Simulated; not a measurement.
# Rb2Ge5: a trial structure relaxed, part 2 of 4

The task: take a trial cell of Rb2Ge5 to zero force and stress.

DFT PBE, scalar-relativistic, plane waves, PAW. The steps go on from the part before.

## Step 3: Coarse relaxation

The input, input.yaml:

```yaml
crystal:
  lattice:
    - [6.29553456, 0.0, 0.0]
    - [-3.14776728, 5.45209286, 0.0]
    - [0.0, 0.0, 5.24981875]
  atoms:
    - { symbol: Rb, position: [0.33333333, 0.66666667, 0.5] }
    - { symbol: Rb, position: [0.66666667, 0.33333333, 0.5] }
    - { symbol: Ge, position: [0.5, 0.0, 0.0] }
    - { symbol: Ge, position: [0.0, 0.5, 0.0] }
    - { symbol: Ge, position: [0.5, 0.5, 0.0] }
    - { symbol: Ge, position: [0.0, 0.0, 0.0] }
    - { symbol: Ge, position: [0.0, 0.0, 0.5] }
basis:
  ecutwfc: 420
kpoints:
  mp_grid: { grid: [3, 3, 4] }
hamiltonian:
  xc: pbe
scf:
  occupations: { method: gaussian, width: 0.1 }
  lower_state_search: "off"
output:
  forces: true
  stress: true
  eigenvalues: true
relax:
  adjacent_minimum: "off"
  f_tol: 0.04
  max_steps: 70
  cell: { stress_tol: 0.4 }
```

Started as:

```console
$ dft run input.yaml --threads 1 --pin off --max-ram 2048MiB --backend cpu --events-out ev --progress --plain --runs-dir out
```

The program printed:

```text
Warning: RAYON_NUM_THREADS=1 ignored (pool sized by the plan → 1); use --threads N
Engine: dft, x86_64-unknown-linux-gnu
Pseudopotentials: kind: paw
Pseudopotential: Rb, paw, valence charge 9, recommended cutoff 420 eV (normal), Rb.paw
Pseudopotential: Ge, paw, valence charge 14, recommended cutoff 420 eV (normal), Ge.paw
Functional definition: PBE
  parameter kappa = 0.804
  parameter beta = 0.06672455060314922
  exchange = pbe_x(kappa = kappa, mu = beta*pi^2/3)
  correlation = pbe_c(beta = beta)
Crystal: 7 atoms, lattice volume = 180.194 Å³
Basis set: ecut = 420 eV, 3533 PW (Γ), exchange–correlation on 90×90×72 points (8 copies of the dense FFT grid, shifted against one another)
Bands: 53, of which v1, the nominal top of the filled ones, is band 44 counted from 1 (43 counted from 0)
Symmetry: 24 space group operations
Space group: P6/mmm (ITA 191), of the structure as read, at distance tolerance 5.6e-5 Å
k-points: 9 of 36
Non-local potential: Rb, projectors of the file, l = 0: 3, l = 1: 2, l = 2: 2
Non-local potential: Ge, projectors of the file, l = 0: 2, l = 1: 2, l = 2: 3, l = 3: 1
PAW form: soft (Blöchl's): semilocal exchange-correlation on the pseudo side does not see the compensation charge
PAW one-centre angular grid: Rb, 110 points (default); XC on 64 Gauss nodes
PAW one-centre angular grid: Ge, 590 points (default); XC on 64 Gauss nodes
Initial density: superposition of atomic densities (neutral atoms: chi_scale 0, normalization atom), corrected by the library's trained network
Initial wavefunctions: pseudopotential atomic-orbital guess
Functional: x = pbe(κ = 0.804, μ = 0.2195149727645171), c = pbe(β = 0.06672455060314922)
SCF iter   1: F=—  HF=-28005.515597 eV  |F-HF|=—  |Δ(HF+E_count)|=         —  Δρ=4.64e-3  dr2=1.71e-1  ethr=1.77e-3  ⟨swp⟩=8.8  Hψ=1813  notcnv=0  defer=2
preconditioner: auto → Kerker (q_TF=auto, 2.421 Å⁻¹)  [metal: Δε(μ)=0.088 eV  Ē_g=19.729 eV  σ=0.100 eV  W_gap=0.41  n_scr=46 (ndim 8)  ℏωp=25.4 eV  f_vac=0.000  D(μ)=3.69/eV (n_scr^D=20)]
SCF iter   2: F=—  HF=-28005.491834 eV  |F-HF|=—  |Δ(HF+E_count)|=   2.38e-2  Δρ=2.97e-3  dr2=6.45e-2  ethr=1.95e-4  ⟨swp⟩=1.0  Hψ=549  notcnv=0  defer=2
SCF iter   3: F=—  HF=-28005.476418 eV  |F-HF|=—  |Δ(HF+E_count)|=   1.54e-2  Δρ=1.08e-3  dr2=5.93e-3  ethr=7.33e-5  ⟨swp⟩=2.0  Hψ=648  notcnv=0  defer=2
SCF iter   4: F=—  HF=-28005.474509 eV  |F-HF|=—  |Δ(HF+E_count)|=   1.91e-3  Δρ=5.92e-4  dr2=1.91e-3  ethr=6.74e-6  ⟨swp⟩=2.0  Hψ=724  notcnv=0  defer=2
SCF iter   5: F=—  HF=-28005.473882 eV  |F-HF|=—  |Δ(HF+E_count)|=   6.26e-4  Δρ=2.80e-4  dr2=3.91e-4  ethr=2.17e-6  ⟨swp⟩=2.0  Hψ=650  notcnv=0  defer=2
SCF iter   6: F=—  HF=-28005.473800 eV  |F-HF|=—  |Δ(HF+E_count)|=   8.25e-5  Δρ=1.12e-4  dr2=4.98e-5  ethr=4.44e-7  ⟨swp⟩=3.0  Hψ=895  notcnv=0  defer=2
SCF iter   7: F=—  HF=-28005.473841 eV  |F-HF|=—  |Δ(HF+E_count)|=   4.08e-5  Δρ=4.99e-5  dr2=4.72e-6  ethr=5.65e-8  ⟨swp⟩=2.0  Hψ=809  notcnv=0  defer=8
SCF iter   8: F=—  HF=-28005.473839 eV  |F-HF|=—  |Δ(HF+E_count)|=   1.55e-6  Δρ=2.19e-5  dr2=1.32e-6  ethr=5.36e-9  ⟨swp⟩=2.0  Hψ=830  notcnv=0  defer=8
SCF iter   9: F=—  HF=-28005.473839 eV  |F-HF|=—  |Δ(HF+E_count)|=   2.64e-7  Δρ=5.52e-6  dr2=1.22e-7  ethr=1.50e-9  ⟨swp⟩=2.0  Hψ=651  notcnv=0  defer=8
SCF iter  10: F=-28005.473839 eV  HF=-28005.473839 eV  |F-HF|=1.74e-8  |Δ(HF+E_count)|=   1.77e-9  Δρ=2.21e-6  dr2=6.67e-9  ethr=1.14e-10  ⟨swp⟩=9.4  Hψ=1775  notcnv=0
SCF 1 converged in 10 iterations: F = -28005.473839 eV  dr2 = 6.67e-9
relax step   1: F+E_penalty+E_count = -28005.47383941 eV  Δ(F+E_penalty+E_count) = +0.000e0 eV  max|allowed force component| = 8.327e-17 eV/Å  Δτ_max = 0.0000 Å  P = +3.173 GPa  Ω = 180.194 Å³  (10 SCF iters, dr2 threshold 1.00e-7 eV, accepted)
Crystal: 7 atoms, lattice volume = 185.382 Å³
Basis set: ecut = 420 eV, 3607 PW (Γ), exchange–correlation on 90×90×72 points (8 copies of the dense FFT grid, shifted against one another)
Initial density: handed on by an earlier stage of this run
Initial wavefunctions: those handed on with the density
iter 1 solved again at ethr=4.83e-5 eV; its pass at ethr=3.10e-3 eV (dr2=4.25e-2 eV) is discarded
SCF iter   1: F=—  HF=-28006.095230 eV  |F-HF|=—  |Δ(HF+E_count)|=         —  Δρ=3.11e-3  dr2=4.43e-2  ethr=4.83e-5  ⟨swp⟩=1.8  Hψ=2502  notcnv=0
preconditioner: auto → Resta (q_TF=auto, 2.410 Å⁻¹)  ε∞=2.6  [insulator: Δε(μ)=0.169 eV  Ē_g=19.750 eV  σ=0.100 eV  W_gap=0.68  n_scr=46 (ndim 8)  ℏωp=25.0 eV  f_vac=0.000  D(μ)=3.38/eV (n_scr^D=20)  ε∞_Penn≈2.6]
SCF iter   2: F=—  HF=-28006.087853 eV  |F-HF|=—  |Δ(HF+E_count)|=   7.38e-3  Δρ=1.30e-3  dr2=5.70e-3  ethr=4.83e-5  ⟨swp⟩=1.3  Hψ=481  notcnv=0
SCF iter   3: F=—  HF=-28006.086601 eV  |F-HF|=—  |Δ(HF+E_count)|=   1.25e-3  Δρ=2.87e-4  dr2=2.07e-4  ethr=6.48e-6  ⟨swp⟩=2.1  Hψ=542  notcnv=0
SCF iter   4: F=—  HF=-28006.086614 eV  |F-HF|=—  |Δ(HF+E_count)|=   1.30e-5  Δρ=1.29e-4  dr2=2.10e-5  ethr=2.35e-7  ⟨swp⟩=2.0  Hψ=831  notcnv=0
SCF iter   5: F=—  HF=-28006.086590 eV  |F-HF|=—  |Δ(HF+E_count)|=   2.44e-5  Δρ=3.82e-5  dr2=2.35e-6  ethr=2.39e-8  ⟨swp⟩=2.0  Hψ=853  notcnv=0
SCF iter   6: F=-28006.086591 eV  HF=-28006.086591 eV  |F-HF|=2.84e-7  |Δ(HF+E_count)|=   1.35e-6  Δρ=1.09e-5  dr2=9.20e-8  ethr=7.95e-10  ⟨swp⟩=6.7  Hψ=2073  notcnv=0
SCF 2 converged in 6 iterations: F = -28006.086591 eV  dr2 = 9.20e-8
relax step   2: F+E_penalty+E_count = -28006.08659082 eV  Δ(F+E_penalty+E_count) = -6.128e-1 eV  max|allowed force component| = 1.361e-16 eV/Å  Δτ_max = 0.0000 Å  P = +1.156 GPa  Ω = 185.382 Å³  energy of the carried Pulay correction = -5.260e-4 eV  (6 SCF iters, dr2 threshold 7.00e-7 eV, accepted)
Crystal: 7 atoms, lattice volume = 185.101 Å³
Basis set: ecut = 420 eV, 3589 PW (Γ), exchange–correlation on 90×90×72 points (8 copies of the dense FFT grid, shifted against one another)
iter 1 solved again at ethr=9.44e-5 eV; its pass at ethr=3.10e-3 eV (dr2=8.31e-2 eV) is discarded
SCF iter   1: F=—  HF=-28006.515053 eV  |F-HF|=—  |Δ(HF+E_count)|=         —  Δρ=4.21e-3  dr2=8.50e-2  ethr=9.44e-5  ⟨swp⟩=1.7  Hψ=2423  notcnv=0
preconditioner: auto → Resta (q_TF=auto, 2.410 Å⁻¹)  ε∞=2.6  [insulator: Δε(μ)=0.196 eV  Ē_g=19.852 eV  σ=0.100 eV  W_gap=0.82  n_scr=46 (ndim 8)  ℏωp=25.0 eV  f_vac=0.000  D(μ)=1.81/eV (n_scr^D=8)  ε∞_Penn≈2.6]
SCF iter   2: F=—  HF=-28006.501022 eV  |F-HF|=—  |Δ(HF+E_count)|=   1.40e-2  Δρ=1.68e-3  dr2=1.01e-2  ethr=9.44e-5  ⟨swp⟩=1.4  Hψ=483  notcnv=0
SCF iter   3: F=—  HF=-28006.498901 eV  |F-HF|=—  |Δ(HF+E_count)|=   2.12e-3  Δρ=3.50e-4  dr2=3.82e-4  ethr=1.15e-5  ⟨swp⟩=1.9  Hψ=506  notcnv=0
SCF iter   4: F=—  HF=-28006.498990 eV  |F-HF|=—  |Δ(HF+E_count)|=   8.89e-5  Δρ=1.29e-4  dr2=1.95e-5  ethr=4.34e-7  ⟨swp⟩=2.0  Hψ=675  notcnv=0
SCF iter   5: F=—  HF=-28006.498966 eV  |F-HF|=—  |Δ(HF+E_count)|=   2.32e-5  Δρ=4.44e-5  dr2=4.22e-6  ethr=2.21e-8  ⟨swp⟩=2.0  Hψ=842  notcnv=0
SCF iter   6: F=—  HF=-28006.498968 eV  |F-HF|=—  |Δ(HF+E_count)|=   1.95e-6  Δρ=1.18e-5  dr2=7.02e-7  ethr=4.79e-9  ⟨swp⟩=2.4  Hψ=737  notcnv=0
SCF iter   7: F=-28006.498968 eV  HF=-28006.498968 eV  |F-HF|=3.59e-8  |Δ(HF+E_count)|=   9.14e-8  Δρ=3.52e-6  dr2=2.96e-8  ethr=7.95e-10  ⟨swp⟩=5.4  Hψ=1647  notcnv=0
SCF 3 converged in 7 iterations: F = -28006.498968 eV  dr2 = 2.96e-8
relax step   3: F+E_penalty+E_count = -28006.49896820 eV  Δ(F+E_penalty+E_count) = -4.124e-1 eV  max|allowed force component| = 2.498e-16 eV/Å  Δτ_max = 0.0000 Å  P = +0.692 GPa  Ω = 185.101 Å³  energy of the carried Pulay correction = -5.297e-4 eV  (7 SCF iters, dr2 threshold 7.00e-7 eV, accepted)
[... 13 lines left out ...]
relax step   4: F+E_penalty+E_count = -28006.64529364 eV  Δ(F+E_penalty+E_count) = -1.463e-1 eV  max|allowed force component| = 2.749e-16 eV/Å  Δτ_max = 0.0000 Å  P = +0.864 GPa  Ω = 184.559 Å³  energy of the carried Pulay correction = -5.086e-4 eV  (7 SCF iters, dr2 threshold 7.00e-7 eV, accepted)
[... 12 lines left out ...]
relax step   5: F+E_penalty+E_count = -28006.65943412 eV  Δ(F+E_penalty+E_count) = -1.414e-2 eV  max|allowed force component| = 8.062e-17 eV/Å  Δτ_max = 0.0000 Å  P = -0.204 GPa  Ω = 190.671 Å³  energy of the carried Pulay correction = -1.093e-3 eV  (7 SCF iters, dr2 threshold 7.00e-7 eV, accepted)
[... 15 lines left out ...]
relax step   6: F+E_penalty+E_count = -28006.69233179 eV  Δ(F+E_penalty+E_count) = -3.290e-2 eV  max|allowed force component| = 4.626e-17 eV/Å  Δτ_max = 0.0000 Å  P = +0.111 GPa  Ω = 190.671 Å³  stress off target by 6.84e-1 GPa  SCF on the basis re-selected at this cell (its energy is not comparable with the rows above)  (10 SCF iters)
[... 14 lines left out ...]
relax step   7: F+E_penalty+E_count = -28006.70133595 eV  Δ(F+E_penalty+E_count) = -9.004e-3 eV  max|allowed force component| = 2.683e-16 eV/Å  Δτ_max = 0.0000 Å  P = +0.064 GPa  Ω = 192.233 Å³  energy of the carried Pulay correction = -1.603e-4 eV  (8 SCF iters, dr2 threshold 7.00e-7 eV, accepted)
[... 15 lines left out ...]
relax step   8: F+E_penalty+E_count = -28006.70404854 eV  Δ(F+E_penalty+E_count) = -2.713e-3 eV  max|allowed force component| = 1.916e-16 eV/Å  Δτ_max = 0.0000 Å  P = +0.017 GPa  Ω = 193.709 Å³  energy of the carried Pulay correction = -3.283e-4 eV  (10 SCF iters, accepted)
Basis set: ecut = 420 eV, 3825 PW (Γ), exchange–correlation on 80×80×90 points (8 copies of the dense FFT grid, shifted against one another)
iter 1 solved again at ethr=4.28e-7 eV; its pass at ethr=3.10e-3 eV (dr2=3.77e-4 eV) is discarded
SCF iter   1: F=—  HF=-28006.692625 eV  |F-HF|=—  |Δ(HF+E_count)|=         —  Δρ=6.76e-4  dr2=2.27e-5  ethr=4.28e-7  ⟨swp⟩=3.0  Hψ=2870  notcnv=0
preconditioner: auto → Kerker (q_TF=auto, 2.392 Å⁻¹)  [metal: Δε(μ)=0.049 eV  Ē_g=9.371 eV  σ=0.100 eV  W_gap=0.26  n_scr=52 (ndim 8)  ℏωp=15.6 eV  f_vac=0.000  D(μ)=5.94/eV (n_scr^D=52)]
SCF iter   2: F=—  HF=-28006.701324 eV  |F-HF|=—  |Δ(HF+E_count)|=   8.70e-3  Δρ=3.42e-4  dr2=5.45e-6  ethr=2.58e-8  ⟨swp⟩=2.0  Hψ=636  notcnv=0
SCF iter   3: F=—  HF=-28006.704289 eV  |F-HF|=—  |Δ(HF+E_count)|=   2.96e-3  Δρ=5.92e-5  dr2=3.11e-7  ethr=6.19e-9  ⟨swp⟩=2.0  Hψ=645  notcnv=0
SCF iter   4: F=—  HF=-28006.704377 eV  |F-HF|=—  |Δ(HF+E_count)|=   8.87e-5  Δρ=5.94e-6  dr2=4.24e-8  ethr=3.53e-10  ⟨swp⟩=2.0  Hψ=678  notcnv=0
SCF iter   5: F=—  HF=-28006.704378 eV  |F-HF|=—  |Δ(HF+E_count)|=   4.21e-7  Δρ=2.41e-6  dr2=2.24e-8  ethr=4.82e-11  ⟨swp⟩=2.0  Hψ=722  notcnv=0
SCF iter   6: F=—  HF=-28006.704378 eV  |F-HF|=—  |Δ(HF+E_count)|=   5.98e-8  Δρ=1.18e-6  dr2=6.28e-9  ethr=2.55e-11  ⟨swp⟩=1.9  Hψ=496  notcnv=0
SCF iter   7: F=-28006.704378 eV  HF=-28006.704378 eV  |F-HF|=8.66e-10  |Δ(HF+E_count)|=   5.76e-9  Δρ=5.55e-7  dr2=1.72e-9  ethr=5.09e-12  ⟨swp⟩=4.4  Hψ=1470  notcnv=0
the search or the solves at the SCF's close seem to have found levels that the self-consistency loop had missed (the run counts 1). By its estimate they hold under 1e-12 electrons; where the run keeps them, the occupations were computed again with them
SCF 9 converged in 7 iterations: F = -28006.704378 eV  dr2 = 1.72e-9
relax step   9: F+E_penalty+E_count = -28006.70437796 eV  Δ(F+E_penalty+E_count) = -3.294e-4 eV  max|allowed force component| = 1.573e-16 eV/Å  Δτ_max = 0.0000 Å  P = +0.014 GPa  Ω = 193.709 Å³  stress off target by 2.15e-2 GPa  SCF on the basis re-selected at this cell (its energy is not comparable with the rows above)  (7 SCF iters)
basis re-selected at this cell: Δ(F+E_penalty+E_count) = -3.294e-4 eV, ΔP = -0.003 GPa vs the last step (what re-selecting the basis moved, of the pressure what is left beyond the Pulay correction that the steps carried, after the strain that the cell walked since its last selection, with what the two solves' SCF thresholds leave and, on support functions, any second-order correction that the steps lacked; it is no measure of the basis error at this ecutwfc). The dense FFT grid was sized anew with the basis: this SCF ran on 40×40×45 points, the steps before it on 45×45×45, so part of this shift can come from that change (see relax.cell in the input reference). This SCF's stress stands 2.15e-2 GPa from its target on what of the cell is left free (relax.cell.stress_tol is 4.00e-1 GPa) and its largest allowed force component is 1.57e-16 eV/Å (relax.f_tol is 4.00e-2 eV/Å): within both
SCF converged after 7 iterations
Free energy (F): -28006.704378 eV
Harris-Foulkes:  -28006.704378 eV  (|F-HF|=8.66e-10)
Internal energy: -28006.674664 eV  (E = F + TS)
E sigma→0 (E₀):  -28006.689521 eV
Entropy (-TS):   -0.029714 eV (-4.245 meV/atom)
Fermi energy:    7.310399 eV
--- Per-component energies (eV) ---
  E_band       = -933.367832
  E_kinetic    = 932.637647
  E_local      = -13948.013960  (includes V_loc(G=0)·N_el)
  E_nonlocal   = 2420.211186
  E_hartree    = 5927.790073
  E_xc         = -635.651485
  E_vxc        = -591.562738  (∫ρ·V_xc dr)
  E_paw        = -15315.490062  (= ΣΔE_a)
  E_vpaw       = -1602.223995  (= ΣTr[D̂ρ^β])
  E_aug_tail   = 0.001480  (compensation charges beyond the density's cutoff)
  E_ewald      = -7388.159543
  E_smearing   = -0.029714  (= −TS)
  E_closure    = 0.000000  (closes the sum)
  Σ components = -28006.704378   (vs F -28006.704378, Δ=0.00e0)
--- Forces (eV/Å), atoms counted from 1 ---
  atom   1  Rb     0.00000000    -0.00000000     0.00000000
  atom   2  Rb     0.00000000     0.00000000    -0.00000000
  atom   3  Ge     0.00000000     0.00000000     0.00000000
  atom   4  Ge     0.00000000    -0.00000000     0.00000000
  atom   5  Ge    -0.00000000    -0.00000000     0.00000000
  atom   6  Ge    -0.00000000     0.00000000     0.00000000
  atom   7  Ge    -0.00000000    -0.00000000     0.00000000
  max |Σ_I F_I| component: 7.89e-30 eV/Å
--- Stress (GPa, compression-positive) ---
        0.010066       0.000000       0.000000
        0.000000       0.010066      -0.000000
        0.000000      -0.000000       0.021466
  P = ⅓ Tr σ = 0.0139 GPa (0.139 kbar)
--- Band table (eV; the first three rows and the last of 9) ---
  k-point 0: bands = ["-20.2542", "-20.0460", "-17.3904", "-17.3904", "-17.3858", "-17.3821", "-17.3583", "-17.3539", "-17.3539", "-17.3493", "-17.3493", "-17.3215", "-17.3215", "-17.3211", "-17.3103", "-17.3103", "-17.3071", "-17.3071", "-17.3049", "-17.2632", "-17.2632", "-17.2594", "-17.1091", "-17.0804", "-17.0804", "-17.0061", "-17.0061", "-4.8110", "-4.8110", "-4.4962", "-4.1433", "-4.0027", "-4.0027", "-3.5489", "-0.4252", "0.9659", "0.9659", "1.3973", "3.4257", "3.5659", "3.5659", "4.2645", "7.3032", "7.3032", "7.3523", "7.6704", "7.6704", "10.3737", "10.8943", "10.8943", "12.1405", "12.1405", "12.1685"]
  k-point 1: bands = ["-20.2540", "-20.0461", "-17.3904", "-17.3904", "-17.3856", "-17.3819", "-17.3580", "-17.3538", "-17.3538", "-17.3493", "-17.3493", "-17.3214", "-17.3214", "-17.3211", "-17.3103", "-17.3103", "-17.3070", "-17.3070", "-17.3038", "-17.2632", "-17.2632", "-17.2594", "-17.1107", "-17.0805", "-17.0805", "-17.0061", "-17.0061", "-4.8072", "-4.8072", "-4.6699", "-4.1565", "-4.0014", "-4.0014", "-3.2692", "-0.4316", "0.9218", "0.9218", "1.0971", "3.5467", "3.5877", "3.5877", "4.7111", "7.0576", "7.0576", "7.1549", "7.9662", "7.9662", "10.8149", "11.1224", "11.7027", "11.7027", "11.8665", "12.0840"]
  k-point 2: bands = ["-20.2538", "-20.0462", "-17.3904", "-17.3904", "-17.3854", "-17.3817", "-17.3576", "-17.3537", "-17.3537", "-17.3493", "-17.3493", "-17.3214", "-17.3214", "-17.3211", "-17.3103", "-17.3103", "-17.3070", "-17.3070", "-17.3027", "-17.2632", "-17.2632", "-17.2594", "-17.1125", "-17.0807", "-17.0807", "-17.0061", "-17.0061", "-4.8033", "-4.8033", "-4.7955", "-4.1697", "-4.0001", "-4.0001", "-3.0213", "-0.4922", "0.8789", "0.8789", "0.9221", "3.6106", "3.6106", "3.6752", "4.8211", "6.8520", "6.8520", "8.1336", "8.3202", "8.3202", "8.8015", "11.1147", "11.6461", "11.9851", "11.9851", "12.1895"]
  k-point 8: bands = ["-20.1512", "-20.1512", "-17.3584", "-17.3584", "-17.3528", "-17.3526", "-17.3526", "-17.3495", "-17.3424", "-17.3424", "-17.3365", "-17.3356", "-17.3356", "-17.3225", "-17.3218", "-17.3178", "-17.3178", "-17.3100", "-17.3100", "-17.2956", "-17.2956", "-17.2916", "-17.1129", "-17.0807", "-17.0807", "-17.0057", "-17.0057", "-5.0308", "-4.4248", "-4.4248", "-4.4202", "-4.4202", "-3.8138", "-1.6888", "-1.4650", "-1.4650", "-0.1692", "1.8319", "5.5072", "5.5072", "5.5455", "5.5455", "7.2507", "7.8163", "7.8163", "7.8819", "8.8820", "8.8820", "8.9711", "9.3803", "10.6811", "10.9155", "10.9155"]
--- Relaxed structure (7 steps of the walk, 7 accepted, 2 SCFs on fresh bases) ---
  F+E_penalty+E_count = -28006.70437796 eV   max|allowed force component| = 1.573e-16 eV/Å   (the final SCF, on the basis selected at the relaxed cell)
  cell:  # Å, volume = 193.7085 Å³
    - [5.961477927623227, 3.398850514599539e-33, 0.0]
    - [-2.9807389638116133, 5.162791329421923, 0.0]
    - [0.0, 0.0, 6.293760513149597]
  atoms:
    - { symbol: Rb, position: [0.33333333333333326, 0.6666666666666665, 0.5] }
    - { symbol: Rb, position: [0.6666666666666665, 0.33333333333333326, 0.5] }
    - { symbol: Ge, position: [0.5, 1.1091503581534584e-34, 0.0] }
    - { symbol: Ge, position: [-2.7755575615628914e-17, 0.49999999999999994, 0.0] }
    - { symbol: Ge, position: [0.5, 0.49999999999999994, 0.0] }
    - { symbol: Ge, position: [2.095799013079889e-34, 5.351256230332802e-35, 0.0] }
    - { symbol: Ge, position: [1.7120780773723061e-34, 2.7755042137678984e-35, 0.5] }
```

It took 33 s on 1 thread of Intel Xeon 6975P-C (Granite Rapids), shared host; peak memory 0.52 GiB.

The steps of the relaxation:

| step | E - E(step 1) (eV/cell) | largest force component (eV/Å) | pressure (GPa) | volume (Å³) |
| --- | --- | --- | --- | --- |
| 1 | 0.0000 | 0.0000 | 3.17 | 180.19 |
| 2 | -0.6128 | 0.0000 | 1.16 | 185.38 |
| 3 | -1.0251 | 0.0000 | 0.69 | 185.10 |
| 4 | -1.1715 | 0.0000 | 0.86 | 184.56 |
| 5 | -1.1856 | 0.0000 | -0.20 | 190.67 |
| 6 | -1.2185 | 0.0000 | 0.11 | 190.67 |
| 7 | -1.2275 | 0.0000 | 0.06 | 192.23 |
| 8 | -1.2302 | 0.0000 | 0.02 | 193.71 |
| 9 | -1.2305 | 0.0000 | 0.01 | 193.71 |

Step 1 is the start. Steps 6, 9 each repeat the geometry before them on a plane-wave basis chosen anew, so the energy can jump there without any move.

|  | before | after | change |
| --- | --- | --- | --- |
| a (Å) | 6.296 | 5.961 | -5.3 % |
| b (Å) | 6.296 | 5.961 | -5.3 % |
| c (Å) | 5.250 | 6.294 | +19.9 % |
| volume (Å³/atom) | 25.74 | 27.67 | +7.5 % |
| shortest distance (Å) | 2.625 | 2.981 | +13.6 % |
| space group (0.01 Å) | P6/mmm | P6/mmm | same |

Forces and stress were held to the start's 24 operations: a distortion of lower symmetry was not tested.

(Continued in part 3 of 4.)
